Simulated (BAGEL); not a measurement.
# One shape, several levels: singlet B2NH4F

We compute a comparison of 5 runs (HF/3-21G, B3LYP/6-31G*, B3LYP/6-311+G**, PBE0/6-311+G**, RI-MP2/6-311+G**) of singlet B2NH4F. 

The results are computed with BAGEL 1.2.2.

3 further runs of the same task are left out: 3 that didn't finish. Runs told in other sessions of the task aren't counted.

## Step 1: The structure to begin with

B2NH4F: 8 atoms, total charge 0, spin state singlet. As SMILES of the parent species, `B[NH+]BF`. Geometry: relaxed at GFN2-xTB. This is one conformer, not always the lowest. That shape belongs to the parent species and isn't relaxed for this state.

Bond lengths: B1–N2 1.359 Å, N2–B3 1.469 Å, B3–F4 1.286 Å, B1–H5 1.182 Å, B1–H6 1.184 Å, N2–H7 1.016 Å, B3–H8 1.174 Å. Angles: B1–N2–B3 125.2°, N2–B3–F4 119.9°, B1–N2–H7 121.8°, B3–N2–H7 112.9°, N2–B1–H5 129.2°, N2–B1–H6 122.3°, N2–B3–H8 119.7°, F4–B3–H8 120.4°, H5–B1–H6 108.5°.

## Step 2: The energy at HF/3-21G (density fitting with qzvpp-jkfit) (run 1)

input.json reads:

```json
{ "bagel": [

{
  "title": "molecule",
  "basis": "3-21g",
  "df_basis": "qzvpp-jkfit",
  "angstrom": true,
  "geometry": [
    { "atom": "B", "xyz": [   -0.098040,    1.143820,   -0.443180 ] },
    { "atom": "N", "xyz": [    0.091320,    0.162730,    0.477900 ] },
    { "atom": "B", "xyz": [    0.050600,   -1.279150,    0.200640 ] },
    { "atom": "F", "xyz": [    0.058410,   -1.698200,   -1.015040 ] },
    { "atom": "H", "xyz": [   -0.514680,    1.062870,   -1.546260 ] },
    { "atom": "H", "xyz": [    0.173270,    2.276210,   -0.226370 ] },
    { "atom": "H", "xyz": [    0.246380,    0.373010,    1.460050 ] },
    { "atom": "H", "xyz": [   -0.007260,   -2.041290,    1.092260 ] }
  ]
},
{ "title": "hf" },
{ "title": "print", "file": "orbitals.molden", "orbitals": true }

]}
```

Run with:

```
$ BAGEL_NUM_THREADS=1 BAGEL input.json > input.out
```

The program printed:

```text
* using 1 threads per process

  ===============================================================
  ===============================================================

  *** Geometry ***

  { "atom" : "B", "xyz" : [     -0.185269,      2.161507,     -0.837489 ] },
  { "atom" : "N", "xyz" : [      0.172570,      0.307515,      0.903100 ] },
  { "atom" : "B", "xyz" : [      0.095620,     -2.417243,      0.379155 ] },
  { "atom" : "F", "xyz" : [      0.110379,     -3.209133,     -1.918148 ] },
  { "atom" : "H", "xyz" : [     -0.972604,      2.008533,     -2.922008 ] },
  { "atom" : "H", "xyz" : [      0.327433,      4.301414,     -0.427777 ] },
  { "atom" : "H", "xyz" : [      0.465591,      0.704887,      2.759095 ] },
  { "atom" : "H", "xyz" : [     -0.013719,     -3.857479,      2.064072 ] },

  Number of auxiliary basis functions:      376

  Since a DF basis is specified, we compute 2- and 3-index integrals:
    o Being stored without compression. Storage requirement is 0.006 GB

  Number of basis functions:       44
  Number of electrons      :       30

    * METHOD: MOLECULE                             0.10

  *** RHF ***

  === Nuclear Repulsion ===
   100.0248267023

      * DIIS with orbital gradients will be used.

  === RHF iteration (3-21g) ===
      0       -204.45918627          0.02992965           0.02
      1       -204.55804269          0.01549028           0.02
      2       -204.58533429          0.00178926           0.02
      3       -204.58607714          0.00018255           0.02
      4       -204.58608642          0.00008416           0.02
      5       -204.58608763          0.00001650           0.02
      6       -204.58608774          0.00000598           0.02
      7       -204.58608776          0.00000192           0.02
      8       -204.58608776          0.00000042           0.02
      9       -204.58608776          0.00000012           0.02
     10       -204.58608776          0.00000004           0.02
     11       -204.58608776          0.00000002           0.02
     12       -204.58608776          0.00000000           0.02
    * SCF iteration converged.

    * Permanent dipole moment:
           (   -0.072588,     0.064708,    -0.897773) a.u.

    * METHOD: HF                                   0.30

    * METHOD: PRINT                                0.01

  ===============================================================
```

Wall time 0.52 s (1 thread of Arm Neoverse V1, shared host); peak memory 0.084 GiB.

## Step 3: The energy at B3LYP/6-31G(d) (density fitting with qzvpp-jkfit, spherical functions) (run 2)

dft.json reads:

```json
{ "bagel" : [

{
  "title" : "molecule",
  "basis" : "6-31gs.json",
  "df_basis" : "qzvpp-jkfit",
  "angstrom" : "true",
  "geometry" : [
    { "atom" : "B", "xyz" : [      -0.098040,       1.143820,      -0.443180 ] },
    { "atom" : "N", "xyz" : [       0.091320,       0.162730,       0.477900 ] },
    { "atom" : "B", "xyz" : [       0.050600,      -1.279150,       0.200640 ] },
    { "atom" : "F", "xyz" : [       0.058410,      -1.698200,      -1.015040 ] },
    { "atom" : "H", "xyz" : [      -0.514680,       1.062870,      -1.546260 ] },
    { "atom" : "H", "xyz" : [       0.173270,       2.276210,      -0.226370 ] },
    { "atom" : "H", "xyz" : [       0.246380,       0.373010,       1.460050 ] },
    { "atom" : "H", "xyz" : [      -0.007260,      -2.041290,       1.092260 ] }
  ]
},

{
  "title" : "ks",
  "xc_func" : "b3lyp"
},

{
  "title" : "print",
  "file" : "orbitals.molden",
  "orbitals" : "true"
}

]}
```

The basis set 6-31G* is read from a file made from the Basis Set Exchange's data (not shown).

Run with:

```
$ BAGEL_NUM_THREADS=1 BAGEL dft.json > dft.out
```

The program printed:

```text
* using 1 threads per process

  ===============================================================
  ===============================================================

  *** Geometry ***

  { "atom" : "B", "xyz" : [     -0.185269,      2.161507,     -0.837489 ] },
  { "atom" : "N", "xyz" : [      0.172570,      0.307515,      0.903100 ] },
  { "atom" : "B", "xyz" : [      0.095620,     -2.417243,      0.379155 ] },
  { "atom" : "F", "xyz" : [      0.110379,     -3.209133,     -1.918148 ] },
  { "atom" : "H", "xyz" : [     -0.972604,      2.008533,     -2.922008 ] },
  { "atom" : "H", "xyz" : [      0.327433,      4.301414,     -0.427777 ] },
  { "atom" : "H", "xyz" : [      0.465591,      0.704887,      2.759095 ] },
  { "atom" : "H", "xyz" : [     -0.013719,     -3.857479,      2.064072 ] },

  Number of auxiliary basis functions:      376

  Since a DF basis is specified, we compute 2- and 3-index integrals:
    o Being stored without compression. Storage requirement is 0.012 GB

  Number of basis functions:       64
  Number of electrons      :       30

    * METHOD: MOLECULE                             0.13

  *** Kohn-Sham DFT ***

    * Removing 14624 points whose weight is below 1.00e-10
    * Grid points: 104624

  === Nuclear Repulsion ===
   100.0248267023

       - DIIS with orbital gradients will be used.

  === KS iteration (b3lyp / 6-31gs.json) ===
      0       -179.29765320          0.14961640           0.25
      1       -150.41559636          0.17332622           0.23
      2       -164.02143921          0.23826809           0.23
      3       -192.43280568          0.14299177           0.23
      4       -200.16246396          0.08283340           0.23
      5       -206.38711289          0.03997016           0.24
      6       -206.64721681          0.02478781           0.23
      7       -206.79883468          0.00556235           0.23
      8       -206.80409318          0.00369729           0.23
      9       -206.80793490          0.00045855           0.23
     10       -206.80797349          0.00030358           0.23
     11       -206.80799634          0.00003280           0.23
     12       -206.80799658          0.00000574           0.23
     13       -206.80799659          0.00000183           0.23
     14       -206.80799659          0.00000065           0.23
     15       -206.80799659          0.00000034           0.22
     16       -206.80799659          0.00000010           0.23
     17       -206.80799659          0.00000004           0.23
     18       -206.80799659          0.00000001           0.23
    * SCF iteration converged.

    * Permanent dipole moment:
           (   -0.081345,     0.122399,    -0.727762) a.u.

    * METHOD: KS                                   4.91

    * METHOD: PRINT                                0.01

  ===============================================================
```

Wall time 5.4 s (1 thread of Arm Neoverse V1, shared host); peak memory 0.32 GiB.

## Step 4: The energy at B3LYP/6-311+G(d,p) (density fitting with qzvpp-jkfit) (run 3)

input.json reads:

```json
{ "bagel" : [

{
  "title" : "molecule",
  "basis" : "6-311+gss.json",
  "df_basis" : "qzvpp-jkfit",
  "angstrom" : true,
  "geometry" : [
    { "atom" : "B", "xyz" : [   -0.098040,    1.143820,   -0.443180 ] },
    { "atom" : "N", "xyz" : [    0.091320,    0.162730,    0.477900 ] },
    { "atom" : "B", "xyz" : [    0.050600,   -1.279150,    0.200640 ] },
    { "atom" : "F", "xyz" : [    0.058410,   -1.698200,   -1.015040 ] },
    { "atom" : "H", "xyz" : [   -0.514680,    1.062870,   -1.546260 ] },
    { "atom" : "H", "xyz" : [    0.173270,    2.276210,   -0.226370 ] },
    { "atom" : "H", "xyz" : [    0.246380,    0.373010,    1.460050 ] },
    { "atom" : "H", "xyz" : [   -0.007260,   -2.041290,    1.092260 ] }
  ]
},
{
  "title" : "ks",
  "xc_func" : "b3lyp"
},
{
  "title" : "print",
  "file" : "orbitals.molden",
  "orbitals" : true
}

]}
```

The basis set 6-311+G** is read from a file made from the Basis Set Exchange's data (not shown).

Run with:

```
$ BAGEL_NUM_THREADS=1 BAGEL input.json > input.out
```

The program printed:

```text
* using 1 threads per process

  ===============================================================
  ===============================================================

  *** Geometry ***

  { "atom" : "B", "xyz" : [     -0.185269,      2.161507,     -0.837489 ] },
  { "atom" : "N", "xyz" : [      0.172570,      0.307515,      0.903100 ] },
  { "atom" : "B", "xyz" : [      0.095620,     -2.417243,      0.379155 ] },
  { "atom" : "F", "xyz" : [      0.110379,     -3.209133,     -1.918148 ] },
  { "atom" : "H", "xyz" : [     -0.972604,      2.008533,     -2.922008 ] },
  { "atom" : "H", "xyz" : [      0.327433,      4.301414,     -0.427777 ] },
  { "atom" : "H", "xyz" : [      0.465591,      0.704887,      2.759095 ] },
  { "atom" : "H", "xyz" : [     -0.013719,     -3.857479,      2.064072 ] },

  Number of auxiliary basis functions:      376

  Since a DF basis is specified, we compute 2- and 3-index integrals:
    o Being stored without compression. Storage requirement is 0.038 GB

  Number of basis functions:      112
  Number of electrons      :       30

    * METHOD: MOLECULE                             0.18

  *** Kohn-Sham DFT ***

    * Removing 14624 points whose weight is below 1.00e-10
    * Grid points: 104624

  === Nuclear Repulsion ===
   100.0248267023

       - DIIS with orbital gradients will be used.

  === KS iteration (b3lyp / 6-311+gss.json) ===
      0       -162.90259371          0.20733657           0.41
      1       -142.33163883          0.15482526           0.40
      2       -175.80338084          0.18375245           0.42
      3       -196.05806717          0.10909252           0.42
      4       -199.25435297          0.08705073           0.42
      5       -205.81866549          0.05599202           0.42
      6       -204.52831860          0.05537609           0.42
      7       -206.60886901          0.02791143           0.42
      8       -206.86896519          0.00539475           0.42
      9       -206.87401360          0.00442411           0.42
     10       -206.87998383          0.00048830           0.42
     11       -206.88008988          0.00023314           0.43
     12       -206.88010634          0.00002625           0.43
     13       -206.88010658          0.00000537           0.42
     14       -206.88010659          0.00000176           0.42
     15       -206.88010659          0.00000051           0.42
     16       -206.88010659          0.00000019           0.42
     17       -206.88010659          0.00000015           0.42
     18       -206.88010659          0.00000004           0.41
     19       -206.88010659          0.00000001           0.41
     20       -206.88010659          0.00000000           0.42
    * SCF iteration converged.

    * Permanent dipole moment:
           (   -0.073052,     0.069851,    -0.774684) a.u.

    * METHOD: KS                                   9.46

    * METHOD: PRINT                                0.03

  ===============================================================
```

Wall time 9.9 s (1 thread of Arm Neoverse V1, shared host); peak memory 0.52 GiB.

Run 4 isn't shown in full; the table further down has it.

## Step 5: The energy at RI-MP2/6-311+G(d,p) (density fitting with qzvpp-jkfit) (run 5)

mp2.json reads:

```json
{ "bagel": [

{
  "title": "molecule",
  "basis": "6-311+gss.json",
  "df_basis": "qzvpp-jkfit",
  "angstrom": true,
  "geometry": [
    { "atom": "B", "xyz": [   -0.098040,    1.143820,   -0.443180 ] },
    { "atom": "N", "xyz": [    0.091320,    0.162730,    0.477900 ] },
    { "atom": "B", "xyz": [    0.050600,   -1.279150,    0.200640 ] },
    { "atom": "F", "xyz": [    0.058410,   -1.698200,   -1.015040 ] },
    { "atom": "H", "xyz": [   -0.514680,    1.062870,   -1.546260 ] },
    { "atom": "H", "xyz": [    0.173270,    2.276210,   -0.226370 ] },
    { "atom": "H", "xyz": [    0.246380,    0.373010,    1.460050 ] },
    { "atom": "H", "xyz": [   -0.007260,   -2.041290,    1.092260 ] }
  ]
},
{
  "title": "hf"
},
{
  "title": "mp2",
  "ncore": 4
}

]}
```

The basis set 6-311+G** is read from a file made from the Basis Set Exchange's data (not shown).

Run with:

```
$ BAGEL_NUM_THREADS=1 BAGEL mp2.json > mp2.out
```

The program printed:

```text
* using 1 threads per process

  ===============================================================
  ===============================================================

  *** Geometry ***

  { "atom" : "B", "xyz" : [     -0.185269,      2.161507,     -0.837489 ] },
  { "atom" : "N", "xyz" : [      0.172570,      0.307515,      0.903100 ] },
  { "atom" : "B", "xyz" : [      0.095620,     -2.417243,      0.379155 ] },
  { "atom" : "F", "xyz" : [      0.110379,     -3.209133,     -1.918148 ] },
  { "atom" : "H", "xyz" : [     -0.972604,      2.008533,     -2.922008 ] },
  { "atom" : "H", "xyz" : [      0.327433,      4.301414,     -0.427777 ] },
  { "atom" : "H", "xyz" : [      0.465591,      0.704887,      2.759095 ] },
  { "atom" : "H", "xyz" : [     -0.013719,     -3.857479,      2.064072 ] },

  Number of auxiliary basis functions:      376

  Since a DF basis is specified, we compute 2- and 3-index integrals:
    o Being stored without compression. Storage requirement is 0.038 GB

  Number of basis functions:      112
  Number of electrons      :       30

    * METHOD: MOLECULE                             0.18

  *** RHF ***

  === Nuclear Repulsion ===
   100.0248267023

      * DIIS with orbital gradients will be used.

  === RHF iteration (6-311+gss.json) ===
      0       -205.42590778          0.03073329           0.05
      1       -205.64728474          0.01952259           0.05
      2       -205.75690218          0.00174434           0.05
      3       -205.75866580          0.00031685           0.05
      4       -205.75870280          0.00011539           0.05
      5       -205.75870871          0.00001556           0.05
      6       -205.75870893          0.00000391           0.05
      7       -205.75870895          0.00000092           0.05
      8       -205.75870895          0.00000028           0.05
      9       -205.75870895          0.00000011           0.05
     10       -205.75870895          0.00000004           0.05
     11       -205.75870895          0.00000001           0.05
     12       -205.75870895          0.00000000           0.05
    * SCF iteration converged.

    * Permanent dipole moment:
           (   -0.062727,     0.054218,    -0.818763) a.u.

    * METHOD: HF                                   0.85

  *** RHF ***

  === Nuclear Repulsion ===
   100.0248267023

      * DIIS with orbital gradients will be used.

  === RHF iteration (6-311+gss.json) ===
      0       -205.75870895          0.00000000           0.05
    * SCF iteration converged.

    * Permanent dipole moment:
           (   -0.062727,     0.054218,    -0.818763) a.u.

  === DF-MP2 calculation ===

    * freezing 4 orbitals
    * 3-index integral transformation done
    * assembly done

      MP2 correlation energy:   -0.5584375095      0.05

      MP2 total energy:       -206.3171464556

    * METHOD: MP2                                  0.18

  ===============================================================
```

It took 1.4 s on 1 thread of Arm Neoverse V1, shared host; peak memory 0.12 GiB.

## Step 6: The series

```tsv
run	level	frozen core orbitals	energy (Eh)	dipole moment (D)	HOMO energy (eV)	LUMO energy (eV)	wall time
1	HF/3-21G (density fitting with qzvpp-jkfit)	–	-204.586088	2.30	-11.80	3.26	0.52 s
2	B3LYP/6-31G* (density fitting with qzvpp-jkfit, spherical functions)	–	-206.807997	1.89	-8.06	-0.69	5.4 s
3	B3LYP/6-311+G** (density fitting with qzvpp-jkfit)	–	-206.880107	1.99	-8.35	-1.28	9.9 s
4	PBE0/6-311+G** (density fitting with qzvpp-jkfit)	–	-206.626500	1.99	-8.52	-1.05	9.3 s
5	RI-MP2/6-311+G** (density fitting with qzvpp-jkfit)	4	-206.317146	–	–	–	1.4 s
```

## Step 7: Summary of results

| quantity | value |
| --- | --- |
| run 5: total energy | -206.31715 Eh |
| run 5: correlation energy (4 core orbitals frozen) | -558.4 mEh |

Over runs 1, 2, 3, 4 the dipole moment (its size) runs from 1.89 D (B3LYP/6-31G*) to 2.30 D (HF/3-21G). The two ends differ in method and basis. Over runs 1, 2, 3, 4 the HOMO–LUMO gap runs from 7.07 eV (B3LYP/6-311+G**) to 15.06 eV (HF/3-21G). Totals of different functionals can't be ranked against each other. All runs together took 27 s, the longest 9.9 s.
